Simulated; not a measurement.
# MgS3: a trial structure relaxed, part 2 of 2

Aim: relax a trial structure of MgS3 and see where it ends.

DFT PBE, scalar-relativistic, plane waves, PAW. The steps go on from the part before.

## (4) Relaxation on the finer mesh

The end of the coarse run is made exact in the group found at a tolerance of 0.06 Å and reduced to its primitive cell.

Contents of input.yaml:

```yaml
crystal:
  lattice:
    - [4.8359079062, 0.0, 0.0]
    - [0.0, 4.8359079062, 0.0]
    - [0.0, 0.0, 4.8359079062]
  atoms:
    - { symbol: Mg, position: [0.0, 0.0, 0.0] }
    - { symbol: S, position: [0.5, 0.0, 0.0] }
    - { symbol: S, position: [0.0, 0.5, 0.0] }
    - { symbol: S, position: [0.0, 0.0, 0.5] }
basis:
  ecutwfc: 420
kpoints:
  mp_grid: { grid: [10, 10, 10] }
hamiltonian:
  xc: pbe
scf:
  occupations: { method: gaussian, width: 0.1 }
output:
  forces: true
  stress: true
  eigenvalues: true
relax:
  adjacent_minimum: "off"
  f_tol: 0.01
  max_steps: 80
  cell: { stress_tol: 0.05 }
```

Run with:

```console
$ dft run input.yaml --threads 1 --pin off --max-ram 2560MiB --backend cpu --events-out ev --progress --plain --runs-dir out
```

The log of the run, cut to the lines that bear on the results:

```text
Warning: RAYON_NUM_THREADS=1 ignored (pool sized by the plan → 1); use --threads N
[...]
Pseudopotentials: kind: paw
Pseudopotential: Mg, paw, valence charge 10, recommended cutoff 420 eV (normal), Mg.paw
Pseudopotential: S, paw, valence charge 6, recommended cutoff 420 eV (normal), S.paw
Functional definition: PBE
[...]
Crystal: 4 atoms, lattice volume = 113.093 Å³
Basis set: ecut = 420 eV, 2205 PW (Γ), exchange–correlation on 72×72×72 points (8 copies of the dense FFT grid, shifted against one another)
Bands: 18, of which v1, the nominal top of the filled ones, is band 14 counted from 1 (13 counted from 0)
Symmetry: 48 space group operations
Space group: Pm-3m (ITA 221), of the structure as read, at distance tolerance 4.8e-5 Å
k-points: 56 of 1000
[...]
SCF iter   1: F=—  HF=-4628.045766 eV  |F-HF|=—  |Δ(HF+E_count)|=         —  Δρ=4.55e-3  dr2=1.79e-2  ethr=1.77e-3  ⟨swp⟩=7.6  Hψ=5507  notcnv=0
[...]
  P = ⅓ Tr σ = 0.0404 GPa (0.404 kbar)
--- Band table (eV; the first three rows and the last of 56) ---
  k-point 0: bands = ["-72.4912", "-39.2510", "-39.2510", "-39.2510", "-11.0514", "-9.3765", "-9.3765", "-1.7982", "-1.7982", "-1.7982", "1.1267", "1.1267", "1.1267", "1.6743", "1.6743", "1.6743", "5.6246", "7.5053"]
[...]
--- Relaxed structure (2 steps of the walk, 2 accepted, 1 SCFs on fresh bases) ---
  F+E_penalty+E_count = -4628.04607162 eV   max|allowed force component| = 9.388e-31 eV/Å   (the final SCF, on the basis selected at the relaxed cell)
  cell:  # Å, volume = 113.2797 Å³
    - [4.838573732368564, -2.567906592516314e-34, 0.0]
    - [-2.567906592516314e-34, 4.838573732368564, 0.0]
    - [0.0, 0.0, 4.838573732368564]
  atoms:
    - { symbol: Mg, position: [6.646616163655206e-41, 6.33011063205257e-42, 6.330110632052577e-42] }
    - { symbol: S, position: [0.5, 1.899033189914829e-41, 6.330110632052577e-42] }
    - { symbol: S, position: [1.2976726795880396e-40, 0.5, 6.330110632052577e-42] }
    - { symbol: S, position: [-9.811671479681495e-41, 1.7091298706541958e-40, 0.5] }
```

Run time: 19 s. Hardware: 1 thread of Intel Xeon Platinum 8488C (Sapphire Rapids), shared host; peak memory 0.46 GiB.

Relaxation path:

```csv
step,E - E(step 1) (eV/cell),largest force component (eV/Å),pressure (GPa),volume (Å³)
1,0.0000,0.0000,0.10,113.09
2,-0.0001,0.0000,0.04,113.28
3,-0.0001,0.0000,0.04,113.28
```

Step 1 is the start. Step 3 repeats the geometry before it on a plane-wave basis chosen anew for that cell, so its energy need not be comparable with the rows above.

|  | before | after | change |
| --- | --- | --- | --- |
| a (Å) | 4.836 | 4.839 | +0.1 % |
| b (Å) | 4.836 | 4.839 | +0.1 % |
| c (Å) | 4.836 | 4.839 | +0.1 % |
| volume (Å³/atom) | 28.27 | 28.32 | +0.2 % |
| shortest distance (Å) | 2.418 | 2.419 | +0.1 % |
| space group (0.01 Å) | Pm-3m | Pm-3m | same |

Forces and stress were held to the start's 48 operations: a distortion of lower symmetry was not tested.

## (5) Results

The summary covers parts 1 to 2. Changes of volume or cell count from the first structure of part 1.

| quantity | value |
| --- | --- |
| symmetry at the end (tolerance 0.05 Å) | space group Pm-3m (No. 221) |
| conventional cell | a = 4.839 Å, b = 4.839 Å, c = 4.839 Å, α = 90.00°, β = 90.00°, γ = 90.00° |
| volume | 28.32 Å³/atom |
| energy over the elements | +0.49 eV/atom |
| gap on the mesh | none (metal) |

What this shows: The symmetry goes from space group P4/mmm (No. 123) to space group Pm-3m (No. 221), and the volume per atom grows by 26.3 % from the first guess. The formation energy is positive, so the separate elements lie lower. No finished test with a distortion of lower symmetry is shown, so the end may be a saddle point. The final runs have no spin polarisation, so no magnetic state was tried and one may lie lower.
